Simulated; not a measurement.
# PaF2 (fluorite): response to moved atoms and strain

How does PaF2 (fluorite) push back when it is distorted? Each run changes the relaxed cell in one way. This structure was made by substitution into a known type, so it needn't be the compound's stable form.

Method: DFT PBE, scalar-relativistic, plane waves, PAW.

2 further runs of the same task are left out: 2 that didn't finish.

### Step 1. The system as given

It takes space group Fm-3m (No. 225, cubic). Conventional cell: a = 5.788 Å, b = 5.788 Å, c = 5.788 Å, α = 90.00°, β = 90.00°, γ = 90.00°. Around Pa (site symmetry m-3m) lie 8 F at 2.51 Å. F (site symmetry -43m) is surrounded by 4 Pa at 2.51 Å.

Coordinates:

```xyz
3
Lattice="0.0000 2.8938 2.8938 2.8938 0.0000 2.8938 2.8938 2.8938 0.0000" Properties=species:S:1:pos:R:3 pbc="T T T"
Pa    0.0000    0.0000    0.0000
F     1.4469    1.4469    1.4469
F     4.3407    4.3407    4.3407
```

This cell comes from an earlier session at PBE: 16.156 Å³/atom at 0.00 GPa, on a 10×10×10 mesh.

The changes: atom 2 (F) moved 0.02 Å along x; atom 2 (F) moved 0.08 Å along x; strain e1 = +0.01, atoms carried along; strain e1 = +0.02, atoms carried along; all atoms moved at random (σ = 0.06 Å), cell strained at random (1 %); all atoms moved at random (σ = 0.1 Å), cell strained at random (1 %).

### Step 2. Atom 2 (F) moved 0.02 Å along x

input.yaml

```yaml
crystal:
  lattice:
    - [0.0, 2.8938220316, 2.8938220316]
    - [2.8938220316, 0.0, 2.8938220316]
    - [2.8938220316, 2.8938220316, 0.0]
  atoms:
    - { symbol: Pa, position: [0.0, 0.0, 0.0], spin: 1.15 }
    - { symbol: F, position: [0.2465443625, 0.2534556375, 0.2534556375] }
    - { symbol: F, position: [0.75, 0.75, 0.75] }
basis:
  ecutwfc: 420
  ecutrho_ratio: 4
kpoints:
  mp_grid: { grid: [10, 10, 10] }
hamiltonian:
  xc: pbe
scf:
  occupations: { method: gaussian, width: 0.05 }
  lower_state_search: "off"
output:
  forces: true
  stress: true
  eigenvalues: true
  populations: true
  write_density: true
  write_potential: true
  elf: true
  volumetric_format: npy
magnetization:
  spin_polarized: true
checkpoint:
  read: start.run
  write: ck
  compress: false
  write_wavefunctions: false
  write_every: 100000
```

start.run holds the converged state of the cell before the atoms were moved.

Started as:

```bash
dft run input.yaml --threads 2 --pin off --max-ram 3072MiB --backend cpu --events-out ev --progress --plain --runs-dir out
```

Standard output:

```text
Warning: checkpoint.read: the run can stay near the saved state's solution: 1 site(s) moved relative to the saved geometry (max |Δs| = 3.456e-3 fractional); the SCF starts from the saved state under `checkpoint.density_extrapolation: transplant`, in force with no word given. A run without `checkpoint.read` takes nothing of the state. A lower free energy from it at the same positions (and U, V and field ramp, if any), with starting moments typed, shows a solution that this start missed, and an equal or higher one rules none out (checkpoint.read, Limitations, in the input reference)
Warning: RAYON_NUM_THREADS=2 ignored (pool sized by the plan → 2); use --threads N
Pa: projections on atomic orbitals take those of the free atom [Xe 4f14 5d10] 5f2 6s2 6p6 6d1 7s2, of charge +0.00 (hamiltonian.pseudopotentials.projection_atoms); the dataset's partial waves leave at most 6.5e-5 of an orbital's norm unspanned inside its sphere
band count auto-derived: 23 (N_el = 27.0; filled up to band 14; 19 by the electrons, moments and atoms)
Engine: dft, aarch64-unknown-linux-gnu
Pseudopotentials: kind: paw
Pseudopotential: Pa, paw, valence charge 13, recommended cutoff 420 eV (normal), Pa.paw
Pseudopotential: F, paw, valence charge 7, recommended cutoff 420 eV (normal), F.paw
Functional definition: PBE
  parameter kappa = 0.804
  parameter beta = 0.06672455060314922
  exchange = pbe_x(kappa = kappa, mu = beta*pi^2/3)
  correlation = pbe_c(beta = beta)
Crystal: 3 atoms, lattice volume = 48.467 Å³
Basis set: ecut = 420 eV, 941 PW (Γ), exchange–correlation on 60×60×60 points (8 copies of the dense FFT grid, shifted against one another)
Bands: 23, of which v1, the nominal top of the filled ones, is band 14 counted from 1 (13 counted from 0)
Symmetry: 4 space group operations
Space group: Imm2 (ITA 44), of the structure as read, at distance tolerance 3.6e-5 Å
Magnetic group: BNS 44.229 (UNI 327), of the structure as read, at distance tolerance 3.6e-5 Å
k-points: 171 of 1000 (time reversal used)
Non-local potential: Pa, projectors of the file, l = 0: 3, l = 1: 2, l = 2: 2, l = 3: 3
Non-local potential: F, projectors of the file, l = 0: 2, l = 1: 2, l = 2: 1
PAW form: soft (Blöchl's): semilocal exchange-correlation on the pseudo side does not see the compensation charge
PAW one-centre angular grid: Pa, 590 points (default); XC on 64 Gauss nodes
PAW one-centre angular grid: F, 110 points (default); XC on 64 Gauss nodes
Initial density: read from a saved state, or passed on in memory by an earlier SCF of this step, an earlier step, the calling program or the single point that the run made first, carried with its atoms to this geometry
Starting moments: Σ|m| = 1.15 μB on 1 of 3 sites; this step starts from the density that it was given
Initial wavefunctions: pseudopotential atomic-orbital guess
Functional: x = pbe(κ = 0.804, μ = 0.2195149727645171), c = pbe(β = 0.06672455060314922)
iter 1 solved again at ethr=4.86e-6 eV; its pass at ethr=3.10e-3 eV (dr2=1.31e-3 eV) is discarded
SCF iter   1: F=—  HF=-15266.385193 eV  |F-HF|=—  |Δ(HF+E_count)|=         —  Δρ=1.37e-3 (↑1.37e-3 ↓9.46e-4)  dr2=1.31e-3  dr2_m=8.49e-5  M=1.350 μB ∫|m|=1.353 μB  β_m=0.30  ethr=4.86e-6  ⟨swp⟩=2.9  Hψ=48559  notcnv=0
preconditioner: auto → Kerker (q_TF=auto, 2.475 Å⁻¹)  [metal: Δε(μ)=0.002 eV  Ē_g=12.091 eV  σ=0.050 eV  W_gap=0.03  n_scr=14 (ndim 8)  ℏωp=24.4 eV  f_vac=0.000  D(μ)=7.23/eV (n_scr^D=112)]
spin=Collinear: Kerker preconditioning applied to the charge; magnetization (m = ρ↑ − ρ↓) channel mixes plain (no charge-response kernel on spin).
SCF iter   2: F=—  HF=-15266.385005 eV  |F-HF|=—  |Δ(HF+E_count)|=   1.88e-4  Δρ=7.93e-4 (↑7.93e-4 ↓6.53e-4)  dr2=5.63e-4  dr2_m=1.56e-5  M=1.350 μB ∫|m|=1.353 μB  β_m=0.48  ethr=4.84e-6  ⟨swp⟩=1.0  Hψ=7866  notcnv=0
SCF iter   3: F=—  HF=-15266.384887 eV  |F-HF|=—  |Δ(HF+E_count)|=   1.18e-4  Δρ=2.35e-4 (↑2.35e-4 ↓2.11e-4)  dr2=8.76e-5  dr2_m=6.18e-7  M=1.350 μB ∫|m|=1.353 μB  β_m=0.65  ethr=2.09e-6  ⟨swp⟩=2.2  Hψ=10194  notcnv=0
SCF iter   4: F=—  HF=-15266.384874 eV  |F-HF|=—  |Δ(HF+E_count)|=   1.28e-5  Δρ=7.33e-5 (↑7.33e-5 ↓6.67e-5)  dr2=9.55e-6  dr2_m=1.19e-7  M=1.350 μB ∫|m|=1.352 μB  β_m=0.82  ethr=3.24e-7  ⟨swp⟩=2.0  Hψ=9949  notcnv=0
SCF iter   5: F=—  HF=-15266.384874 eV  |F-HF|=—  |Δ(HF+E_count)|=   2.03e-7  Δρ=6.45e-5 (↑6.45e-5 ↓4.09e-5)  dr2=4.18e-6  dr2_m=2.81e-7  M=1.350 μB ∫|m|=1.353 μB  β_m=0.66  ethr=3.54e-8  ⟨swp⟩=2.6  Hψ=11789  notcnv=0
SCF iter   6: F=—  HF=-15266.384873 eV  |F-HF|=—  |Δ(HF+E_count)|=   5.02e-7  Δρ=1.80e-5 (↑1.80e-5 ↓1.60e-5)  dr2=1.89e-7  dr2_m=1.40e-8  M=1.349 μB ∫|m|=1.352 μB  β_m=0.83  ethr=1.55e-8  ⟨swp⟩=2.5  Hψ=10421  notcnv=0
iter 7 did not close the SCF: its close was put off for a magnetic moment that had not settled (scf_convergence_deferred on its scf_iter line)
SCF iter   7: F=-15266.384873 eV  HF=-15266.384873 eV  |F-HF|=6.63e-9  |Δ(HF+E_count)|=   9.63e-8  Δρ=7.19e-6 (↑7.19e-6 ↓4.31e-6)  dr2=2.33e-8  dr2_m=5.34e-9  M=1.349 μB ∫|m|=1.352 μB  β_m=0.92  ethr=3.70e-10  ⟨swp⟩=7.8  Hψ=37375  notcnv=0
iter 8 did not close the SCF: its close was put off for a magnetic moment that had not settled (scf_convergence_deferred on its scf_iter line)
SCF iter   8: F=-15266.384873 eV  HF=-15266.384873 eV  |F-HF|=5.59e-9  |Δ(HF+E_count)|=   2.11e-8  Δρ=4.82e-6 (↑4.82e-6 ↓2.73e-6)  dr2=1.14e-8  dr2_m=2.13e-9  M=1.349 μB ∫|m|=1.352 μB  β_m=0.93  ethr=8.64e-11  ⟨swp⟩=5.5  Hψ=40361  notcnv=0
SCF iter   9: F=-15266.384873 eV  HF=-15266.384873 eV  |F-HF|=7.59e-10  |Δ(HF+E_count)|=   1.97e-9  Δρ=2.92e-6 (↑2.92e-6 ↓1.35e-6)  dr2=3.17e-9  dr2_m=8.55e-10  M=1.349 μB ∫|m|=1.352 μB  ethr=4.22e-11  ⟨swp⟩=5.0  Hψ=38995  notcnv=0
SCF 1 converged in 9 iterations: F = -15266.384873 eV  dr2 = 3.17e-9
SCF converged after 9 iterations
Magnetization: 1.3491 μB (14.1745 up, 12.8255 down)
Absolute magnetization: 1.3521 μB (∫|ρ↑−ρ↓|, with the PAW one-centre terms)
Spin contamination: 0.0042 ħ² per cell (⟨S²⟩ above its minimum at these occupations)
Per-site moments (μB) at R_I (Å): [(1.040129335755717, 1.0290348076833715), (0.01275806897753008, 1.0290348076833715), (0.013177944924100694, 1.0337758997761364)]
Free energy (F): -15266.384873 eV
Harris-Foulkes:  -15266.384873 eV  (|F-HF|=7.59e-10)
Internal energy: -15266.375839 eV  (E = F + TS)
E sigma→0 (E₀):  -15266.380356 eV
Entropy (-TS):   -0.009034 eV (-3.011 meV/atom)
Fermi energy:    14.285352 eV
--- Per-component energies (eV) ---
  E_band       = -34.498043
  E_kinetic    = 659.061296
  E_local      = -1576.377598  (includes V_loc(G=0)·N_el)
  E_nonlocal   = 356.991597
  E_hartree    = 574.640243
  E_xc         = -388.044885
  E_vxc        = -374.468630  (∫ρ·V_xc dr)
  E_paw        = -12873.853625  (= ΣΔE_a)
  E_vpaw       = -248.989668  (= ΣTr[D̂ρ^β])
  E_aug_tail   = 0.004195  (compensation charges beyond the density's cutoff)
  E_ewald      = -2018.797061
  E_smearing   = -0.009034  (= −TS)
  E_closure    = 0.000000  (closes the sum)
  Σ components = -15266.384873   (vs F -15266.384873, Δ=0.00e0)
--- Forces (eV/Å), atoms counted from 1 ---
  atom   1  Pa     0.02266132     0.00000000    -0.00000000
  atom   2  F     -0.04059939     0.00000000    -0.00000000
  atom   3  F      0.01792803    -0.00000000     0.00000000
  max |Σ_I F_I| component: 1.00e-5 eV/Å
--- Stress (GPa, compression-positive) ---
        0.000482      -0.000000       0.000000
       -0.000000       0.007611      -0.242934
        0.000000      -0.242934       0.007611
  P = ⅓ Tr σ = 0.0052 GPa (0.052 kbar)
--- Band table (eV; the first three rows and the last of 342) ---
  k-point 0 ↑: bands = ["-28.7886", "-13.2129", "-12.8395", "-5.3930", "-5.3818", "-5.3715", "4.1159", "4.1309", "4.1470", "6.0126", "6.0244", "6.0356", "12.7410", "14.5983", "14.5985", "14.6004", "14.8357", "14.8374", "14.8382", "15.0509", "15.5150", "15.5168", "18.7784"]
  k-point 1 ↑: bands = ["-28.7833", "-13.2394", "-12.8558", "-5.4035", "-5.3882", "-5.3763", "4.1834", "4.2034", "4.2620", "5.9230", "5.9950", "6.0100", "13.0488", "14.5311", "14.5313", "14.6020", "14.7673", "14.8426", "14.8429", "15.0529", "15.5781", "15.5832", "18.6976"]
  k-point 2 ↑: bands = ["-28.7694", "-13.3010", "-12.9068", "-5.4465", "-5.4313", "-5.3414", "4.3358", "4.3490", "4.6299", "5.6785", "5.9532", "5.9652", "13.7947", "14.4059", "14.4068", "14.6080", "14.6152", "14.8613", "14.8621", "15.0692", "15.6756", "15.6959", "18.3503"]
  k-point 170 ↓: bands = ["-28.0209", "-13.2950", "-13.2885", "-5.2342", "-4.7640", "-4.7510", "4.4939", "5.3131", "5.5036", "5.7650", "5.8631", "5.9968", "13.6376", "15.0363", "15.0571", "15.2286", "15.2712", "15.4009", "15.6727", "15.7363", "16.8289", "17.1306", "17.3543"]
--- Löwdin populations: 3 sites ---
  site symbol       q [e]    m [muB]
     0     Pa     12.3651     1.3468
     1      F      7.2826    -0.0005
     2      F      7.2826    -0.0005
  spilling = 0.002583 (of n_electrons = 27.000000)
```

Wall time 46 s (2 threads of Arm Neoverse N1, shared host); peak memory 0.61 GiB.

This gives: volume 16.156 Å³/atom, pressure 0.01 GPa, metallic, moments in the atoms' spheres Pa 1.04 μB.

Forces on the atoms, as numbers:

| atom | x (eV/Å) | y (eV/Å) | z (eV/Å) |
| --- | --- | --- | --- |
| Pa1 | 0.023 | 0.000 | 0.000 |
| F2 | -0.041 | 0.000 | 0.000 |
| F3 | 0.018 | 0.000 | 0.000 |

Axes a, b and c in the maps are those of this run's conventional cell (a, b, c = 4.092, 4.092, 5.788 Å).

Density in a lattice plane of the grid's cell (edges 4.09 and 5.79 Å, at 0.000 of the third edge), which holds Pa and F.

Values in e/Å³, 12 rows by 8 columns:
```
 2.12  1.71  0.54  0.25  0.34  0.25  0.54  1.71
 1.02  0.64  0.28  1.28  4.01  1.28  0.28  0.64
 0.19  0.14  0.25  3.64 13.26  3.63  0.25  0.14
 0.08  0.07  0.15  1.20  3.97  1.20  0.15  0.07
 0.07  0.07  0.08  0.19  0.34  0.19  0.08  0.07
 0.07  0.07  0.07  0.07  0.08  0.07  0.07  0.07
 0.07  0.07  0.08  0.20  0.37  0.20  0.08  0.07
 0.08  0.07  0.15  1.30  4.41  1.30  0.15  0.07
 0.19  0.14  0.25  3.63 13.20  3.64  0.25  0.14
 1.01  0.64  0.28  1.18  3.60  1.18  0.28  0.64
 2.12  1.71  0.53  0.23  0.31  0.23  0.53  1.70
 2.69  2.11  0.86  0.14  0.08  0.14  0.86  2.11
```
Columns run along the first of these edges and rows up along the second, over one cell in 8 and 12 even steps from the bottom left corner. Atoms in the plane (fractional): Pa at (0.00, 0.00), F at (0.50, 0.25), F at (0.50, 0.75).

ELF in the same plane.

Ten even steps from '0' (0.02) to '9' (0.91):
```
0257620111026751
5676212565212676
7763137888731367
6531168878861135
2210278647872012
2110268878862011
5421147888741124
8741013565310147
9973100111001379
9985200000002589
9973100111001379
8741013565310147
4420147888741024
2110268878862011
2210278746872012
6531168878861135
7763126888621367
5676212464213676
0157620010026752
0048730000037840
```
Columns run along the first of these edges and rows up along the second, over one cell in 16 and 20 even steps from the bottom left corner. Atoms in the plane (fractional): Pa at (0.00, 0.00), F at (0.50, 0.25), F at (0.50, 0.75).

Both are smooth fields of the valence electrons: close to the nuclei they are not physical.

Spin density (up less down) in a lattice plane of the grid's cell (edges 4.09 and 5.79 Å, at 0.000 of the third edge), which holds Pa and F.

Values in e/Å³, 12 rows by 8 columns:
```
0.43 0.17 0.02 0.01 0.00 0.01 0.02 0.17
0.01 0.04 0.00 0.00 0.00 0.00 0.00 0.04
0.00 0.01 0.00 0.00 0.00 0.00 0.00 0.01
0.00 0.00 0.00 0.00 0.00 0.00 0.00 0.00
0.00 0.00 0.00 0.00 0.00 0.00 0.00 0.00
0.00 0.00 0.00 0.01 0.01 0.01 0.00 0.00
0.00 0.00 0.00 0.00 0.00 0.00 0.00 0.00
0.00 0.00 0.00 0.00 0.00 0.00 0.00 0.00
0.00 0.01 0.00 0.00 0.00 0.00 0.00 0.01
0.01 0.04 0.00 0.00 0.00 0.00 0.00 0.04
0.43 0.17 0.02 0.01 0.00 0.01 0.02 0.17
1.08 0.47 0.14 0.02 0.01 0.02 0.14 0.47
```
Columns run along the first of these edges and rows up along the second, over one cell in 8 and 12 even steps from the bottom left corner. Atoms in the plane (fractional): Pa at (0.00, 0.00), F at (0.50, 0.25), F at (0.50, 0.75).

Outside the cores ELF peaks at 0.91 between the atoms, 2.5 Å from F; 0.82 in the shell around F, 0.5 Å from F.

### Step 3. Atom 2 (F) moved 0.08 Å along x

Edit input.yaml of step 2 so:

```diff
@@ -7,3 +7,3 @@
     - { symbol: Pa, position: [0.0, 0.0, 0.0], spin: 1.15 }
-    - { symbol: F, position: [0.2465443625, 0.2534556375, 0.2534556375] }
+    - { symbol: F, position: [0.2361774499, 0.2638225501, 0.2638225501] }
     - { symbol: F, position: [0.75, 0.75, 0.75] }
@@ -24,6 +24,2 @@
   populations: true
-  write_density: true
-  write_potential: true
-  elf: true
-  volumetric_format: npy
 magnetization:
```

start.run holds the converged state of the cell before the atoms were moved.

Started as:

```bash
dft run input.yaml --threads 2 --pin off --max-ram 3072MiB --backend cpu --events-out ev --progress --plain --runs-dir out
```

Standard output (excerpt; [...] marks lines left out):

```text
Warning: checkpoint.read: the run can stay near the saved state's solution: 1 site(s) moved relative to the saved geometry (max |Δs| = 1.382e-2 fractional); the SCF starts from the saved state under `checkpoint.density_extrapolation: transplant`, in force with no word given. A run without [...]
Warning: RAYON_NUM_THREADS=2 ignored (pool sized by the plan → 2); use --threads N
Pa: projections on atomic orbitals take those of the free atom [Xe 4f14 5d10] 5f2 6s2 6p6 6d1 7s2, of charge +0.00 (hamiltonian.pseudopotentials.projection_atoms); the dataset's partial waves leave at most 6.5e-5 of an orbital's norm unspanned inside its sphere
band count auto-derived: 23 (N_el = 27.0; filled up to band 14; 19 by the electrons, moments and atoms)
[...]
[... 4 set-up lines as earlier in the session ...]
[...]
Crystal: 3 atoms, lattice volume = 48.467 Å³
[...]
Absolute magnetization: 1.3235 μB (∫|ρ↑−ρ↓|, with the PAW one-centre terms)
Spin contamination: 0.0055 ħ² per cell (⟨S²⟩ above its minimum at these occupations)
Per-site moments (μB) at R_I (Å): [(1.0168506335927727, 1.0150810108269124), (0.010027359921838236, 1.0150810108269124), (0.011541990182074725, 1.0337758997761364)]
Free energy (F): -15266.378849 eV
[...]
E sigma→0 (E₀):  -15266.374281 eV
Entropy (-TS):   -0.009136 eV (-3.045 meV/atom)
Fermi energy:    14.278369 eV
[...]
--- Forces (eV/Å), atoms counted from 1 ---
  atom   1  Pa     0.08516754     0.00000000    -0.00000000
  atom   2  F     -0.15903127     0.00000000    -0.00000000
  atom   3  F      0.07387225    -0.00000000     0.00000000
[...]
--- Stress (GPa, compression-positive) ---
        0.062126      -0.000000       0.000000
       -0.000000       0.154372      -0.969412
        0.000000      -0.969412       0.154372
  P = ⅓ Tr σ = 0.1236 GPa (1.236 kbar)
--- Band table (eV; the first three rows and the last of 342) ---
[... band rows left out ...]
[...]
--- Löwdin populations: 3 sites ---
  site symbol       q [e]    m [muB]
     0     Pa     12.3661     1.3184
     1      F      7.2813    -0.0017
     2      F      7.2827    -0.0017
  spilling = 0.002592 (of n_electrons = 27.000000)
```

It took 43 s on 2 threads of Arm Neoverse N1, shared host; peak memory 0.61 GiB.

Result: volume 16.156 Å³/atom, pressure 0.12 GPa, a metal on this mesh, moments in the atoms' spheres Pa 1.02 μB.

Forces on the atoms, as numbers:

| atom | x (eV/Å) | y (eV/Å) | z (eV/Å) |
| --- | --- | --- | --- |
| Pa1 | 0.085 | 0.000 | 0.000 |
| F2 | -0.159 | 0.000 | 0.000 |
| F3 | 0.074 | 0.000 | 0.000 |

### Step 4. Strain e1 = +0.01, atoms carried along

input.yaml

```yaml
crystal:
  lattice:
    - [0.0, 2.8938220316, 2.8938220316]
    - [2.9227602519, 0.0, 2.8938220316]
    - [2.9227602519, 2.8938220316, 0.0]
  atoms:
    - { symbol: Pa, position: [0.0, 0.0, 0.0], spin: 1.15 }
    - { symbol: F, position: [0.25, 0.25, 0.25] }
    - { symbol: F, position: [0.75, 0.75, 0.75] }
basis:
  ecutwfc: 420
  ecutrho_ratio: 4
kpoints:
  mp_grid: { grid: [10, 10, 10] }
hamiltonian:
  xc: pbe
scf:
  occupations: { method: gaussian, width: 0.05 }
output:
  forces: true
  stress: true
  eigenvalues: true
  populations: true
magnetization:
  spin_polarized: true
```

Started as:

```bash
dft run input.yaml --threads 2 --pin off --max-ram 3072MiB --backend cpu --events-out ev --progress --plain --runs-dir out
```

Standard output (excerpt; [...] marks lines left out):

```text
Warning: where an SCF of this run starts from atoms to list the orders of its open shells, Pa (site 0, from 0) starts with 1.24 μB on its 5f shell, in the place of the 1.15 μB that the deck gives it: an open f shell starts with all that it can hold by Hund's first rule. To start from [...]
Warning: RAYON_NUM_THREADS=2 ignored (pool sized by the plan → 2); use --threads N
Pa: projections on atomic orbitals take those of the free atom [Xe 4f14 5d10] 5f2 6s2 6p6 6d1 7s2, of charge +0.00 (hamiltonian.pseudopotentials.projection_atoms); the dataset's partial waves leave at most 6.5e-5 of an orbital's norm unspanned inside its sphere
band count auto-derived: 23 (N_el = 27.0; filled up to band 14; 19 by the electrons, moments and atoms)
[...]
[... 4 set-up lines as earlier in the session ...]
[...]
Crystal: 3 atoms, lattice volume = 48.952 Å³
[...]
Absolute magnetization: 1.3899 μB (∫|ρ↑−ρ↓|, with the PAW one-centre terms)
Spin contamination: 0.0042 ħ² per cell (⟨S²⟩ above its minimum at these occupations)
Per-site moments (μB) at R_I (Å): [(1.0688936400297304, 1.0372332676150529), (0.013978519598833433, 1.037233267615053), (0.013978519598833457, 1.0372332676150529)]
Free energy (F): -15266.384987 eV
[...]
E sigma→0 (E₀):  -15266.380469 eV
Entropy (-TS):   -0.009037 eV (-3.012 meV/atom)
Fermi energy:    14.119580 eV
[...]
--- Forces (eV/Å), atoms counted from 1 ---
  atom   1  Pa     0.00000000    -0.00000000    -0.00000000
  atom   2  F      0.00000000     0.00000000    -0.00000000
  atom   3  F      0.00000000     0.00000000     0.00000000
[...]
--- Stress (GPa, compression-positive) ---
       -0.225692      -0.000000       0.000000
       -0.000000      -1.274780       0.000000
        0.000000      -0.000000      -1.274780
  P = ⅓ Tr σ = -0.9251 GPa (-9.251 kbar)
--- Band table (eV; the first three rows and the last of 204) ---
[... band rows left out ...]
[...]
--- Löwdin populations: 3 sites ---
  site symbol       q [e]    m [muB]
     0     Pa     12.3545     1.3833
     1      F      7.2881     0.0001
     2      F      7.2881     0.0001
  spilling = 0.002564 (of n_electrons = 27.000000)
```

It took 23 s on 2 threads of Arm Neoverse N1, shared host; peak memory 0.49 GiB.

This gives: volume 16.317 Å³/atom, pressure -0.93 GPa, no gap, moments in the atoms' spheres Pa 1.07 μB.

[end of part 1 of 2]
